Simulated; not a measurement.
**InH2(NCS) (CH2InNS): geometry optimisation**

The task: find the minimum of InH2(NCS) (CH2InNS) nearest to the start.

Method: RHF/def2-SVPD; program: unnamed code.

1 further run of the same task is left out (set aside as unsound or not needed).

## 1. The system as given

6 atoms, charge 0, spin multiplicity 1.

Atoms are counted from 1 here; the program's logs count them from 0.

Bond lengths: In1–H2 1.714 Å, In1–H3 1.713 Å, In1–N4 2.087 Å, N4–C5 1.206 Å, C5–S6 1.600 Å. Angles: H2–In1–H3 139.9°, H2–In1–N4 110.1°, H3–In1–N4 109.9°, In1–N4–C5 177.9°, N4–C5–S6 179.8°.

As a file:

```xyz
6
charge 0, multiplicity 1
In    0.75216    1.31657    0.00429
H     2.43673    1.00507    0.05011
H    -0.33619    2.63938   -0.03540
N    -0.31025   -0.47975   -0.00802
C    -0.88636   -1.53907   -0.00635
S    -1.65609   -2.94220   -0.00464
```

## 2. Relaxation

Contents of input.yaml:

```yaml
crystal:
  periodic: [false, false, false]
  atoms:
    - { symbol: In, position_ang: [0.752162, 1.316574, 0.004293] }
    - { symbol: H, position_ang: [2.436725, 1.005068, 0.050112] }
    - { symbol: H, position_ang: [-0.336187, 2.639379, -0.035396] }
    - { symbol: "N", position_ang: [-0.310247, -0.479746, -0.008017] }
    - { symbol: C, position_ang: [-0.886364, -1.539069, -0.006348] }
    - { symbol: S, position_ang: [-1.65609, -2.942196, -0.004644] }
basis:
  gaussian: { orbitals: def2-SVPD }
hamiltonian:
  xc: hf
output:
  forces: true
relax:
  f_tol: 0.003
  max_steps: 120
```

Run with:

```sh
$ dft run input.yaml --threads 1 --pin off --max-ram 2560MiB --backend cpu --events-out ev --progress --plain --runs-dir out
```

The log of the run:

```text
Warning: RAYON_NUM_THREADS=1 ignored (pool sized by the plan → 1); use --threads N
The last accepted step is kept in <dir> (removed where the run ends without a failure and the disk answers)
Engine: dft, aarch64-unknown-linux-gnu
Functional definition: HF
  exchange = exact_x
  correlation = 0
1329 factors; integrals over basis functions are off by at most 2.8e-4 eV
mean field evaluation 1: about -18502.1465 eV, gradient 2.8e1 eV
mean field evaluation 2: about -18502.2547 eV, gradient 2.8e1 eV
mean field evaluation 4: about -18504.3020 eV, gradient 3.9e0 eV
mean field evaluation 8: about -18504.3614 eV, gradient 4.7e-4 eV
mean field -18504.36135524 eV, -680.0227370986 hartree, gradient 5.1e-5 eV, S^2 0.000000; 0 other end points of the search recorded, 0 dependent functions left out
the calculation of the forces begins
reference -18504.36135524 eV, -680.0227370986 hartree; 26, 26 occupied and 89, 89 virtual orbitals, 1329 factors
relax step   1: F+E_penalty+E_count = -18504.36135524 eV  Δ(F+E_penalty+E_count) = +0.000e0 eV  max|allowed force component| = 3.940e0 eV/Å  Δτ_max = 0.0000 Å  (40 SCF iters, accepted)
these checks for a lower state are left out or cut short: starts, cluster_reference, orbital_swaps, neighbouring_geometries, increment
1329 factors; integrals over basis functions are off by at most 2.6e-4 eV
mean field evaluation 16: about -18504.4593 eV, gradient 6.5e-3 eV
mean field -18504.45931244 eV, -680.0263369593 hartree, gradient 8.1e-5 eV, S^2 0.000000; 0 other end points of the search recorded, 0 dependent functions left out
the calculation of the forces begins
reference -18504.45931244 eV, -680.0263369593 hartree; 26, 26 occupied and 89, 89 virtual orbitals, 1329 factors
relax step   2: F+E_penalty+E_count = -18504.45931244 eV  Δ(F+E_penalty+E_count) = -9.796e-2 eV  max|allowed force component| = 3.019e-1 eV/Å  Δτ_max = 0.0713 Å  (36 SCF iters, accepted)
these checks for a lower state are left out or cut short: starts, cluster_reference, orbital_swaps, neighbouring_geometries, increment
1329 factors; integrals over basis functions are off by at most 2.6e-4 eV
mean field -18504.46321472 eV, -680.0264803654 hartree, gradient 6.7e-5 eV, S^2 0.000000; 0 other end points of the search recorded, 0 dependent functions left out
the calculation of the forces begins
reference -18504.46321472 eV, -680.0264803654 hartree; 26, 26 occupied and 89, 89 virtual orbitals, 1329 factors
relax step   3: F+E_penalty+E_count = -18504.46321472 eV  Δ(F+E_penalty+E_count) = -3.902e-3 eV  max|allowed force component| = 1.562e-1 eV/Å  Δτ_max = 0.0356 Å  (39 SCF iters, accepted)
these checks for a lower state are left out or cut short: starts, cluster_reference, orbital_swaps, neighbouring_geometries, increment
1329 factors; integrals over basis functions are off by at most 2.6e-4 eV
mean field -18504.46374701 eV, -680.0264999267 hartree, gradient 3.0e-5 eV, S^2 0.000000; 0 other end points of the search recorded, 0 dependent functions left out
the calculation of the forces begins
reference -18504.46374701 eV, -680.0264999267 hartree; 26, 26 occupied and 89, 89 virtual orbitals, 1329 factors
relax step   4: F+E_penalty+E_count = -18504.46374701 eV  Δ(F+E_penalty+E_count) = -5.323e-4 eV  max|allowed force component| = 7.749e-2 eV/Å  Δτ_max = 0.0040 Å  (29 SCF iters, accepted)
these checks for a lower state are left out or cut short: starts, cluster_reference, orbital_swaps, neighbouring_geometries, increment
1329 factors; integrals over basis functions are off by at most 2.7e-4 eV
mean field evaluation 32: about -18504.3291 eV, gradient 1.7e0 eV
mean field -18504.46391083 eV, -680.0265059469 hartree, gradient 7.6e-5 eV, S^2 0.000000; 0 other end points of the search recorded, 0 dependent functions left out
the calculation of the forces begins
reference -18504.46391083 eV, -680.0265059469 hartree; 26, 26 occupied and 89, 89 virtual orbitals, 1329 factors
relax step   5: F+E_penalty+E_count = -18504.46391083 eV  Δ(F+E_penalty+E_count) = -1.638e-4 eV  max|allowed force component| = 5.307e-3 eV/Å  Δτ_max = 0.0138 Å  (36 SCF iters, accepted)
these checks for a lower state are left out or cut short: starts, cluster_reference, orbital_swaps, neighbouring_geometries, increment
1329 factors; integrals over basis functions are off by at most 2.7e-4 eV
mean field -18504.46393579 eV, -680.0265068642 hartree, gradient 2.5e-5 eV, S^2 0.000000; 0 other end points of the search recorded, 0 dependent functions left out
the calculation of the forces begins
reference -18504.46393579 eV, -680.0265068642 hartree; 26, 26 occupied and 89, 89 virtual orbitals, 1329 factors
relax step   6: F+E_penalty+E_count = -18504.46393579 eV  Δ(F+E_penalty+E_count) = -2.496e-5 eV  max|allowed force component| = 1.402e-3 eV/Å  Δτ_max = 0.0073 Å  (28 SCF iters, accepted)
these checks for a lower state are left out or cut short: starts, cluster_reference, orbital_swaps, neighbouring_geometries, increment
1329 factors; integrals over basis functions are off by at most 2.7e-4 eV
mean field -18504.46394327 eV, -680.0265071392 hartree, gradient 2.9e-5 eV, S^2 0.000000; 0 other end points of the search recorded, 0 dependent functions left out
the calculation of the forces begins
reference -18504.46394327 eV, -680.0265071392 hartree; 26, 26 occupied and 89, 89 virtual orbitals, 1329 factors
relax step   7: F+E_penalty+E_count = -18504.46394327 eV  Δ(F+E_penalty+E_count) = -7.483e-6 eV  max|allowed force component| = 3.167e-3 eV/Å  Δτ_max = 0.0078 Å  (28 SCF iters, accepted)
these checks for a lower state are left out or cut short: starts, cluster_reference, orbital_swaps, neighbouring_geometries, increment
1329 factors; integrals over basis functions are off by at most 2.7e-4 eV
mean field -18504.46394419 eV, -680.0265071728 hartree, gradient 1.2e-5 eV, S^2 0.000000; 0 other end points of the search recorded, 0 dependent functions left out
the calculation of the forces begins
reference -18504.46394419 eV, -680.0265071728 hartree; 26, 26 occupied and 89, 89 virtual orbitals, 1329 factors
relax step   8: F+E_penalty+E_count = -18504.46394419 eV  Δ(F+E_penalty+E_count) = -9.142e-7 eV  max|allowed force component| = 1.535e-3 eV/Å  Δτ_max = 0.0010 Å  (27 SCF iters, accepted)
1329 factors; integrals over basis functions are off by at most 2.7e-4 eV
mean field evaluation 64: about -18504.4580 eV, gradient 1.9e-1 eV
mean field -18504.46394419 eV, -680.0265071728 hartree, gradient 1.2e-5 eV, S^2 0.000000; 1 other end points of the search recorded, 0 dependent functions left out
the calculation of the forces begins
reference -18504.46394419 eV, -680.0265071728 hartree; 26, 26 occupied and 89, 89 virtual orbitals, 1329 factors
Total energy: -18504.46394419 eV, -680.0265071728 hartree
Atom 0 at     0.739371     1.288421     0.004320 Å, force    -0.000105    -0.000737    -0.001371 eV/Å
Atom 1 at     2.435647     1.061316     0.047856 Å, force     0.000392     0.000215     0.000539 eV/Å
Atom 2 at    -0.312738     2.638346    -0.036464 Å, force    -0.000136    -0.000205     0.000530 eV/Å
Atom 3 at    -0.300479    -0.524965    -0.001549 Å, force    -0.000085     0.000326     0.000171 eV/Å
Atom 4 at    -0.880498    -1.534644    -0.004833 Å, force    -0.001291    -0.001134     0.000198 eV/Å
Atom 5 at    -1.681303    -2.928464    -0.009330 Å, force     0.001225     0.001535    -0.000066 eV/Å
Dipole moment:     0.650809     1.134233     0.003932 e Å
```

Wall time 35 s (1 thread of Arm Neoverse V1, shared host); peak memory 0.26 GiB.

Along the way:

```tsv
step	energy from step 1 (eV)	largest force component (eV/Å)
1	0.0000	3.9396
2	-0.0980	0.3019
3	-0.1019	0.1562
4	-0.1024	0.0775
5	-0.1026	0.0053
6	-0.1026	0.0014
7	-0.1026	0.0032
8	-0.1026	0.0015
```

Distances of close pairs at the start and the end, largest changes first:

```tsv
bond	before (Å)	after (Å)	change (Å)
N4–C5	1.206	1.164	-0.041
C5–S6	1.600	1.607	+0.007
In1–N4	2.087	2.090	+0.003
In1–H2	1.714	1.712	-0.002
In1–H3	1.713	1.712	-0.001
```

## 3. Outcome

| quantity | value |
| --- | --- |
| energy gained | 0.1026 eV |
| root mean square move | 0.036 Å |
| dipole moment | 6.28 D |

What this shows: Bond lengths: In1–H2 1.712 Å, In1–H3 1.712 Å, In1–N4 2.090 Å, N4–C5 1.164 Å, C5–S6 1.607 Å. Angles: H2–In1–H3 135.6°, H2–In1–N4 112.2°, H3–In1–N4 112.2°, In1–N4–C5 180.0°, N4–C5–S6 180.0°. No frequencies were computed here.
